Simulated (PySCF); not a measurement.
# C₃H₃F₃O₂: core binding energies at several levels of theory, part 2 of 4

PySCF 2.14.0. Atoms count from 0. The steps go on from the part before.

**5. X-ray photoelectron lines: PBE0, X2C**

Job settings and geometry (Å):

```
{"job": {"kind": "xps", "xc": "PBE0"}, "charge": 0, "multiplicity": 1}
F      2.201841     0.566867    -0.452050
C      1.306684    -0.384583    -0.134738
O      0.339944    -0.430984    -1.127438
C     -0.898493    -0.133829    -0.602825
F     -1.625558    -1.270476    -0.435050
C     -0.571399     0.469127     0.762119
F     -0.501132     1.820455     0.663104
O      0.661840    -0.081006     1.049599
H      1.842250    -1.340811    -0.034912
H     -1.445942     0.546031    -1.271373
H     -1.285774     0.197678     1.552045
```

Method: delta-SCF UKS PBE0, pcX-2 on the ionised atom, pcseg-1 elsewhere, spin-free X2C.

What it wrote:

```text
ground state, core basis on atom 0 (F), 158 functions
  cycle   1  E = -565.69376182  |g| = 1.03e+00
  cycle   2  E = -565.51865781  |g| = 1.47e+00
  cycle   3  E = -565.87406626  |g| = 6.14e-02
  cycle   4  E = -565.87439596  |g| = 4.13e-02
  cycle   5  E = -565.87466632  |g| = 8.23e-03
  cycle   6  E = -565.87467756  |g| = 2.49e-03
  cycle   7  E = -565.87467787  |g| = 4.09e-04
  E(ground) = -565.87448756 Eh
hole in F 1s of atom 0
  cycle   1  E = -539.52632954  |g| = 2.60e+00
  cycle   2  E = -539.53774284  |g| = 2.07e+00
  cycle   3  E = -540.37072052  |g| = 4.00e-01
  cycle   4  E = -540.39263465  |g| = 2.86e-01
  cycle   5  E = -540.42214553  |g| = 2.59e-02
  cycle   6  E = -540.42230991  |g| = 1.35e-02
  cycle   7  E = -540.42237136  |g| = 2.83e-03
  cycle   8  E = -540.42237471  |g| = 1.10e-03
  cycle   9  E = -540.42237431  |g| = 3.64e-04
  E(ion) = -540.42230758 Eh   <S^2> = 0.7556   hole on atom = 1.000   binding energy = 692.589 eV
ground state, core basis on atom 1 (C), 158 functions
  cycle   1  E = -565.83276147  |g| = 1.03e-01
  cycle   2  E = -565.83153191  |g| = 1.23e-01
  cycle   3  E = -565.83389516  |g| = 1.46e-02
  cycle   4  E = -565.83392200  |g| = 6.02e-03
  cycle   5  E = -565.83392751  |g| = 5.56e-04
  cycle   6  E = -565.83392958  |g| = 1.39e-04
  E(ground) = -565.83399922 Eh
hole in C 1s of atom 1
  cycle   1  E = -554.40807038  |g| = 1.51e+00
  cycle   2  E = -553.43506550  |g| = 2.13e+00
  cycle   3  E = -554.88982851  |g| = 3.65e-01
  cycle   4  E = -554.93338380  |g| = 1.26e-01
  cycle   5  E = -554.93831141  |g| = 3.62e-02
  cycle   6  E = -554.93877923  |g| = 1.03e-02
  cycle   7  E = -554.93882235  |g| = 3.17e-03
  cycle   8  E = -554.93882892  |g| = 2.10e-03
  cycle   9  E = -554.93883166  |g| = 8.07e-04
  cycle  10  E = -554.93883263  |g| = 2.39e-04
  E(ion) = -554.93888439 Eh   <S^2> = 0.7664   hole on atom = 1.000   binding energy = 296.471 eV
ground state, core basis on atom 2 (O), 158 functions
  cycle   1  E = -565.85356679  |g| = 9.24e-02
  cycle   2  E = -565.85343371  |g| = 4.20e-02
  cycle   3  E = -565.85345615  |g| = 4.09e-02
  cycle   4  E = -565.85372757  |g| = 3.64e-03
  cycle   5  E = -565.85372897  |g| = 5.88e-04
  cycle   6  E = -565.85373070  |g| = 1.58e-04
  E(ground) = -565.85365091 Eh
hole in O 1s of atom 2
  cycle   1  E = -545.21295351  |g| = 2.24e+00
  cycle   2  E = -544.76807725  |g| = 2.21e+00
  cycle   3  E = -545.94955885  |g| = 4.70e-01
  cycle   4  E = -545.99379972  |g| = 2.83e-01
  cycle   5  E = -546.01967276  |g| = 3.89e-02
  cycle   6  E = -546.02012546  |g| = 1.02e-02
  cycle   7  E = -546.02016276  |g| = 3.04e-03
  cycle   8  E = -546.02016568  |g| = 1.44e-03
  cycle   9  E = -546.02016639  |g| = 3.93e-04
  E(ion) = -546.02019506 Eh   <S^2> = 0.7584   hole on atom = 1.000   binding energy = 539.696 eV
ground state, core basis on atom 3 (C), 158 functions
  cycle   1  E = -565.83221176  |g| = 8.79e-02
  cycle   2  E = -565.83133595  |g| = 9.72e-02
  cycle   3  E = -565.83292840  |g| = 1.87e-02
  cycle   4  E = -565.83298175  |g| = 6.52e-03
  cycle   5  E = -565.83298778  |g| = 5.88e-04
  cycle   6  E = -565.83298829  |g| = 1.93e-04
  E(ground) = -565.83287301 Eh
hole in C 1s of atom 3
  cycle   1  E = -554.44867643  |g| = 1.51e+00
  cycle   2  E = -553.63337002  |g| = 2.01e+00
  cycle   3  E = -554.92824069  |g| = 3.94e-01
  cycle   4  E = -554.97291218  |g| = 1.78e-01
  cycle   5  E = -554.98328617  |g| = 3.60e-02
  cycle   6  E = -554.98375367  |g| = 1.22e-02
  cycle   7  E = -554.98380841  |g| = 4.10e-03
  cycle   8  E = -554.98381641  |g| = 2.00e-03
  cycle   9  E = -554.98381976  |g| = 8.69e-04
  cycle  10  E = -554.98382019  |g| = 4.46e-04
  E(ion) = -554.98368246 Eh   <S^2> = 0.7654   hole on atom = 1.000   binding energy = 295.222 eV
ground state, core basis on atom 4 (F), 158 functions
  cycle   1  E = -565.87440561  |g| = 1.12e-01
  cycle   2  E = -565.87415151  |g| = 5.86e-02
  cycle   3  E = -565.87430570  |g| = 4.94e-02
  cycle   4  E = -565.87465082  |g| = 3.01e-03
  cycle   5  E = -565.87465438  |g| = 7.84e-04
  cycle   6  E = -565.87465328  |g| = 1.53e-04
  E(ground) = -565.87477818 Eh
hole in F 1s of atom 4
  cycle   1  E = -539.52324828  |g| = 2.60e+00
  cycle   2  E = -539.51734487  |g| = 2.08e+00
  cycle   3  E = -540.35488577  |g| = 4.42e-01
  cycle   4  E = -540.37647828  |g| = 3.45e-01
  cycle   5  E = -540.41970932  |g| = 3.58e-02
  cycle   6  E = -540.42008019  |g| = 1.67e-02
  cycle   7  E = -540.42017960  |g| = 3.61e-03
  cycle   8  E = -540.42018452  |g| = 1.01e-03
  cycle   9  E = -540.42018466  |g| = 3.44e-04
  E(ion) = -540.42022760 Eh   <S^2> = 0.7557   hole on atom = 1.000   binding energy = 692.654 eV
ground state, core basis on atom 5 (C), 158 functions
  cycle   1  E = -565.83219346  |g| = 8.91e-02
  cycle   2  E = -565.83144606  |g| = 9.70e-02
  cycle   3  E = -565.83290736  |g| = 1.74e-02
  cycle   4  E = -565.83295176  |g| = 4.78e-03
  cycle   5  E = -565.83295640  |g| = 7.30e-04
  cycle   6  E = -565.83295513  |g| = 2.01e-04
  E(ground) = -565.83300087 Eh
hole in C 1s of atom 5
  cycle   1  E = -554.44864146  |g| = 1.51e+00
  cycle   2  E = -553.64126242  |g| = 2.01e+00
  cycle   3  E = -554.92851259  |g| = 3.96e-01
  cycle   4  E = -554.97301148  |g| = 1.81e-01
  cycle   5  E = -554.98358321  |g| = 3.51e-02
  cycle   6  E = -554.98403057  |g| = 1.11e-02
  cycle   7  E = -554.98407680  |g| = 3.73e-03
  cycle   8  E = -554.98408537  |g| = 1.90e-03
  cycle   9  E = -554.98408789  |g| = 8.60e-04
  cycle  10  E = -554.98408890  |g| = 4.49e-04
  E(ion) = -554.98409446 Eh   <S^2> = 0.7654   hole on atom = 1.000   binding energy = 295.214 eV
ground state, core basis on atom 6 (F), 158 functions
  cycle   1  E = -565.87437848  |g| = 1.12e-01
  cycle   2  E = -565.87412722  |g| = 5.83e-02
  cycle   3  E = -565.87427654  |g| = 4.94e-02
  cycle   4  E = -565.87462067  |g| = 3.12e-03
  cycle   5  E = -565.87462339  |g| = 7.67e-04
  cycle   6  E = -565.87462394  |g| = 1.49e-04
  E(ground) = -565.87469879 Eh
hole in F 1s of atom 6
  cycle   1  E = -539.52311838  |g| = 2.60e+00
  cycle   2  E = -539.51915052  |g| = 2.08e+00
  cycle   3  E = -540.35434662  |g| = 4.42e-01
  cycle   4  E = -540.37528822  |g| = 3.47e-01
  cycle   5  E = -540.41928211  |g| = 3.35e-02
  cycle   6  E = -540.41959910  |g| = 1.59e-02
  cycle   7  E = -540.41969125  |g| = 3.57e-03
  cycle   8  E = -540.41969574  |g| = 1.05e-03
  cycle   9  E = -540.41969612  |g| = 3.73e-04
  E(ion) = -540.41987486 Eh   <S^2> = 0.7557   hole on atom = 1.000   binding energy = 692.661 eV
ground state, core basis on atom 7 (O), 158 functions
  cycle   1  E = -565.85272317  |g| = 1.11e-01
  cycle   2  E = -565.85184600  |g| = 1.01e-01
  cycle   3  E = -565.85327537  |g| = 3.51e-02
  cycle   4  E = -565.85346610  |g| = 6.72e-03
  cycle   5  E = -565.85347402  |g| = 9.16e-04
  cycle   6  E = -565.85347313  |g| = 1.89e-04
  E(ground) = -565.85345958 Eh
hole in O 1s of atom 7
  cycle   1  E = -545.21051030  |g| = 2.24e+00
  cycle   2  E = -544.75268714  |g| = 2.22e+00
  cycle   3  E = -545.94344983  |g| = 4.80e-01
  cycle   4  E = -545.98958191  |g| = 2.92e-01
  cycle   5  E = -546.01709548  |g| = 3.95e-02
  cycle   6  E = -546.01756327  |g| = 9.99e-03
  cycle   7  E = -546.01759949  |g| = 2.85e-03
  cycle   8  E = -546.01760201  |g| = 1.39e-03
  cycle   9  E = -546.01760280  |g| = 3.77e-04
  E(ion) = -546.01752397 Eh   <S^2> = 0.7584   hole on atom = 1.000   binding energy = 539.763 eV
```

It took 2.2 min on 1 thread of Arm Neoverse N1, shared host; peak memory 0.62 GiB.

The holes in one table. −ε is the ground-state orbital energy:

| hole | stands for | environment | ΔSCF (eV) | −ε (eV) | ⟨S²⟩ |
| --- | --- | --- | --- | --- | --- |
| F1s on F0 | F0 | fluorine on an sp3 carbon | 692.59 | 675.2 | 0.756 |
| C1s on C1 | C1 | sp3 carbon bearing two oxygens | 296.47 | 284.0 | 0.766 |
| O1s on O2 | O2 | ether oxygen | 539.70 | 524.8 | 0.758 |
| C1s on C3 | C3 | sp3 CH bonded to F and O | 295.22 | 282.8 | 0.765 |
| F1s on F4 | F4 | fluorine on an sp3 carbon | 692.65 | 675.3 | 0.756 |
| C1s on C5 | C5 | sp3 CH bonded to F and O | 295.21 | 282.8 | 0.765 |
| F1s on F6 | F6 | fluorine on an sp3 carbon | 692.66 | 675.3 | 0.756 |
| O1s on O7 | O7 | ether oxygen | 539.76 | 524.9 | 0.758 |

**6. Core holes by ΔSCF: PBE, X2C**

The job, as its differences from that of step 5:

```diff
@@ -1,2 +1,2 @@
-{"job": {"kind": "xps", "xc": "PBE0"}, "charge": 0, "multiplicity": 1}
+{"job": {"kind": "xps", "xc": "PBE"}, "charge": 0, "multiplicity": 1}
 F      2.201841     0.566867    -0.452050
```

With the program's defaults for keys left out, this is: delta-SCF UKS PBE, pcX-2 on the ionised atom, pcseg-1 elsewhere, spin-free X2C.

What it wrote:

```text
ground state, core basis on atom 0 (F), 158 functions
  cycle   1  E = -565.70449251  |g| = 1.04e+00
  cycle   2  E = -565.25487143  |g| = 1.95e+00
  cycle   3  E = -565.87979358  |g| = 8.77e-02
  cycle   4  E = -565.88077539  |g| = 6.04e-02
  cycle   5  E = -565.88141555  |g| = 1.57e-02
  cycle   6  E = -565.88145268  |g| = 6.39e-03
  cycle   7  E = -565.88146035  |g| = 9.05e-04
  cycle   8  E = -565.88146096  |g| = 3.46e-04
  E(ground) = -565.88122421 Eh
hole in F 1s of atom 0
  cycle   1  E = -539.54096024  |g| = 2.61e+00
  cycle   2  E = -538.91976133  |g| = 2.55e+00
  cycle   3  E = -540.23625321  |g| = 7.36e-01
  cycle   4  E = -540.33375017  |g| = 5.46e-01
  cycle   5  E = -540.43970866  |g| = 7.85e-02
  cycle   6  E = -540.44094901  |g| = 5.13e-02
  cycle   7  E = -540.44184195  |g| = 1.22e-02
  cycle   8  E = -540.44189328  |g| = 3.28e-03
  cycle   9  E = -540.44189802  |g| = 1.11e-03
  cycle  10  E = -540.44189792  |g| = 3.55e-04
  E(ion) = -540.44183233 Eh   <S^2> = 0.7546   hole on atom = 1.000   binding energy = 692.241 eV
ground state, core basis on atom 1 (C), 158 functions
  cycle   1  E = -565.83920810  |g| = 1.13e-01
  cycle   2  E = -565.83596249  |g| = 1.66e-01
  cycle   3  E = -565.84029995  |g| = 2.86e-02
  cycle   4  E = -565.84039757  |g| = 1.48e-02
  cycle   5  E = -565.84043538  |g| = 1.55e-03
  cycle   6  E = -565.84043646  |g| = 4.94e-04
  E(ground) = -565.84055701 Eh
hole in C 1s of atom 1
  cycle   1  E = -554.43787320  |g| = 1.52e+00
  cycle   2  E = -548.48665241  |g| = 3.94e+00
  cycle   3  E = -554.63145604  |g| = 9.62e-01
  cycle   4  E = -554.83997690  |g| = 6.42e-01
  cycle   5  E = -554.96266395  |g| = 1.60e-01
  cycle   6  E = -554.97154090  |g| = 5.06e-02
  cycle   7  E = -554.97226961  |g| = 2.69e-02
  cycle   8  E = -554.97251712  |g| = 6.46e-03
  cycle   9  E = -554.97253220  |g| = 2.17e-03
  cycle  10  E = -554.97253562  |g| = 6.87e-04
  cycle  11  E = -554.97253593  |g| = 2.17e-04
  E(ion) = -554.97263517 Eh   <S^2> = 0.7629   hole on atom = 1.000   binding energy = 295.731 eV
ground state, core basis on atom 2 (O), 158 functions
  cycle   1  E = -565.85963848  |g| = 1.15e-01
  cycle   2  E = -565.85904456  |g| = 7.00e-02
  cycle   3  E = -565.85880476  |g| = 7.98e-02
  cycle   4  E = -565.85984831  |g| = 9.42e-03
  cycle   5  E = -565.85986541  |g| = 1.52e-03
  cycle   6  E = -565.85986451  |g| = 4.74e-04
  E(ground) = -565.85977815 Eh
hole in O 1s of atom 2
  cycle   1  E = -545.23258213  |g| = 2.25e+00
  cycle   2  E = -543.85450392  |g| = 2.80e+00
  cycle   3  E = -545.81551517  |g| = 8.02e-01
  cycle   4  E = -545.93809408  |g| = 5.63e-01
  cycle   5  E = -546.03883007  |g| = 1.01e-01
  cycle   6  E = -546.04175236  |g| = 3.78e-02
  cycle   7  E = -546.04226492  |g| = 8.43e-03
  cycle   8  E = -546.04228476  |g| = 3.69e-03
  cycle   9  E = -546.04228970  |g| = 7.94e-04
  cycle  10  E = -546.04228962  |g| = 3.43e-04
  E(ion) = -546.04237345 Eh   <S^2> = 0.7568   hole on atom = 1.000   binding energy = 539.259 eV
ground state, core basis on atom 3 (C), 158 functions
  cycle   1  E = -565.83858514  |g| = 1.01e-01
  cycle   2  E = -565.83604756  |g| = 1.40e-01
  cycle   3  E = -565.83928119  |g| = 3.35e-02
  cycle   4  E = -565.83943885  |g| = 1.58e-02
  cycle   5  E = -565.83948567  |g| = 1.59e-03
  cycle   6  E = -565.83948507  |g| = 5.90e-04
  cycle   7  E = -565.83948450  |g| = 1.09e-04
  E(ground) = -565.83938338 Eh
hole in C 1s of atom 3
  cycle   1  E = -554.47770639  |g| = 1.52e+00
  cycle   2  E = -548.72675182  |g| = 3.81e+00
  cycle   3  E = -554.56514078  |g| = 1.11e+00
  cycle   4  E = -554.91192847  |g| = 5.64e-01
  cycle   5  E = -555.00013969  |g| = 2.12e-01
  cycle   6  E = -555.01355842  |g| = 7.69e-02
  cycle   7  E = -555.01539337  |g| = 3.15e-02
  cycle   8  E = -555.01573955  |g| = 8.63e-03
  cycle   9  E = -555.01576539  |g| = 3.15e-03
  cycle  10  E = -555.01576972  |g| = 6.89e-04
  cycle  11  E = -555.01577085  |g| = 3.69e-04
  E(ion) = -555.01565300 Eh   <S^2> = 0.7622   hole on atom = 1.000   binding energy = 294.529 eV
ground state, core basis on atom 4 (F), 158 functions
  cycle   1  E = -565.88101620  |g| = 1.41e-01
  cycle   2  E = -565.87992721  |g| = 9.92e-02
  cycle   3  E = -565.88013001  |g| = 9.28e-02
  cycle   4  E = -565.88137218  |g| = 8.59e-03
  cycle   5  E = -565.88138503  |g| = 1.57e-03
  cycle   6  E = -565.88138706  |g| = 4.69e-04
  E(ground) = -565.88160249 Eh
hole in F 1s of atom 4
  cycle   1  E = -539.53973263  |g| = 2.61e+00
  cycle   2  E = -538.79113431  |g| = 2.61e+00
  cycle   3  E = -540.14945425  |g| = 8.62e-01
  cycle   4  E = -540.29727014  |g| = 6.28e-01
  cycle   5  E = -540.43418324  |g| = 1.29e-01
  cycle   6  E = -540.43893870  |g| = 6.88e-02
  cycle   7  E = -540.44059198  |g| = 1.66e-02
  cycle   8  E = -540.44069197  |g| = 3.26e-03
  cycle   9  E = -540.44069519  |g| = 1.15e-03
  cycle  10  E = -540.44069594  |g| = 4.81e-04
  E(ion) = -540.44080885 Eh   <S^2> = 0.7546   hole on atom = 1.000   binding energy = 692.279 eV
ground state, core basis on atom 5 (C), 158 functions
  cycle   1  E = -565.83874160  |g| = 9.48e-02
  cycle   2  E = -565.83705078  |g| = 1.19e-01
  cycle   3  E = -565.83921342  |g| = 3.44e-02
  cycle   4  E = -565.83938791  |g| = 9.85e-03
  cycle   5  E = -565.83940663  |g| = 1.82e-03
  cycle   6  E = -565.83940761  |g| = 5.58e-04
  cycle   7  E = -565.83940815  |g| = 8.24e-05
  E(ground) = -565.83947982 Eh
hole in C 1s of atom 5
  cycle   1  E = -554.47771501  |g| = 1.52e+00
  cycle   2  E = -548.90029535  |g| = 3.66e+00
  cycle   3  E = -554.58060823  |g| = 1.08e+00
  cycle   4  E = -554.91344129  |g| = 5.54e-01
  cycle   5  E = -555.00373572  |g| = 1.89e-01
  cycle   6  E = -555.01453657  |g| = 6.42e-02
  cycle   7  E = -555.01587116  |g| = 2.12e-02
  cycle   8  E = -555.01601504  |g| = 8.06e-03
  cycle   9  E = -555.01603759  |g| = 3.40e-03
  cycle  10  E = -555.01604238  |g| = 8.03e-04
  cycle  11  E = -555.01604219  |g| = 4.69e-04
  E(ion) = -555.01605606 Eh   <S^2> = 0.7622   hole on atom = 1.000   binding energy = 294.520 eV
ground state, core basis on atom 6 (F), 158 functions
  cycle   1  E = -565.88102980  |g| = 1.41e-01
  cycle   2  E = -565.87996525  |g| = 9.80e-02
  cycle   3  E = -565.88013391  |g| = 9.27e-02
  cycle   4  E = -565.88137573  |g| = 8.93e-03
  cycle   5  E = -565.88138949  |g| = 1.48e-03
  cycle   6  E = -565.88139039  |g| = 4.57e-04
  E(ground) = -565.88148902 Eh
hole in F 1s of atom 6
  cycle   1  E = -539.53948303  |g| = 2.61e+00
  cycle   2  E = -538.83080809  |g| = 2.59e+00
  cycle   3  E = -540.16550030  |g| = 8.39e-01
  cycle   4  E = -540.28888966  |g| = 6.42e-01
  cycle   5  E = -540.43458018  |g| = 1.18e-01
  cycle   6  E = -540.43826208  |g| = 6.78e-02
  cycle   7  E = -540.43990478  |g| = 1.62e-02
  cycle   8  E = -540.43999847  |g| = 3.66e-03
  cycle   9  E = -540.44000430  |g| = 1.38e-03
  cycle  10  E = -540.44000456  |g| = 4.77e-04
  E(ion) = -540.44026439 Eh   <S^2> = 0.7546   hole on atom = 1.000   binding energy = 692.291 eV
ground state, core basis on atom 7 (O), 158 functions
  cycle   1  E = -565.85898650  |g| = 1.25e-01
  cycle   2  E = -565.85707419  |g| = 1.24e-01
  cycle   3  E = -565.85872311  |g| = 7.28e-02
  cycle   4  E = -565.85956727  |g| = 1.29e-02
  cycle   5  E = -565.85959587  |g| = 2.18e-03
  cycle   6  E = -565.85959595  |g| = 5.15e-04
  cycle   7  E = -565.85959855  |g| = 1.44e-04
  E(ground) = -565.85960249 Eh
hole in O 1s of atom 7
  cycle   1  E = -545.23052780  |g| = 2.25e+00
  cycle   2  E = -543.82504543  |g| = 2.82e+00
  cycle   3  E = -545.80327830  |g| = 8.18e-01
  cycle   4  E = -545.93193507  |g| = 5.74e-01
  cycle   5  E = -546.03644472  |g| = 1.03e-01
  cycle   6  E = -546.03949545  |g| = 3.95e-02
  cycle   7  E = -546.04004781  |g| = 8.39e-03
  cycle   8  E = -546.04006734  |g| = 3.63e-03
  cycle   9  E = -546.04007223  |g| = 6.92e-04
  cycle  10  E = -546.04007249  |g| = 2.85e-04
  E(ion) = -546.03999827 Eh   <S^2> = 0.7568   hole on atom = 1.000   binding energy = 539.319 eV
```

Wall time 67 s (1 thread of Arm Neoverse N1, shared host); peak memory 0.62 GiB.

The holes in one table. −ε is the ground-state orbital energy:

| hole | stands for | environment | ΔSCF (eV) | −ε (eV) | ⟨S²⟩ |
| --- | --- | --- | --- | --- | --- |
| F1s on F0 | F0 | fluorine on an sp3 carbon | 692.24 | 661.1 | 0.755 |
| C1s on C1 | C1 | sp3 carbon bearing two oxygens | 295.73 | 274.4 | 0.763 |
| O1s on O2 | O2 | ether oxygen | 539.26 | 512.3 | 0.757 |
| C1s on C3 | C3 | sp3 CH bonded to F and O | 294.53 | 273.3 | 0.762 |
| F1s on F4 | F4 | fluorine on an sp3 carbon | 692.28 | 661.2 | 0.755 |
| C1s on C5 | C5 | sp3 CH bonded to F and O | 294.52 | 273.3 | 0.762 |
| F1s on F6 | F6 | fluorine on an sp3 carbon | 692.29 | 661.2 | 0.755 |
| O1s on O7 | O7 | ether oxygen | 539.32 | 512.3 | 0.757 |

(Continued in part 3 of 4.)
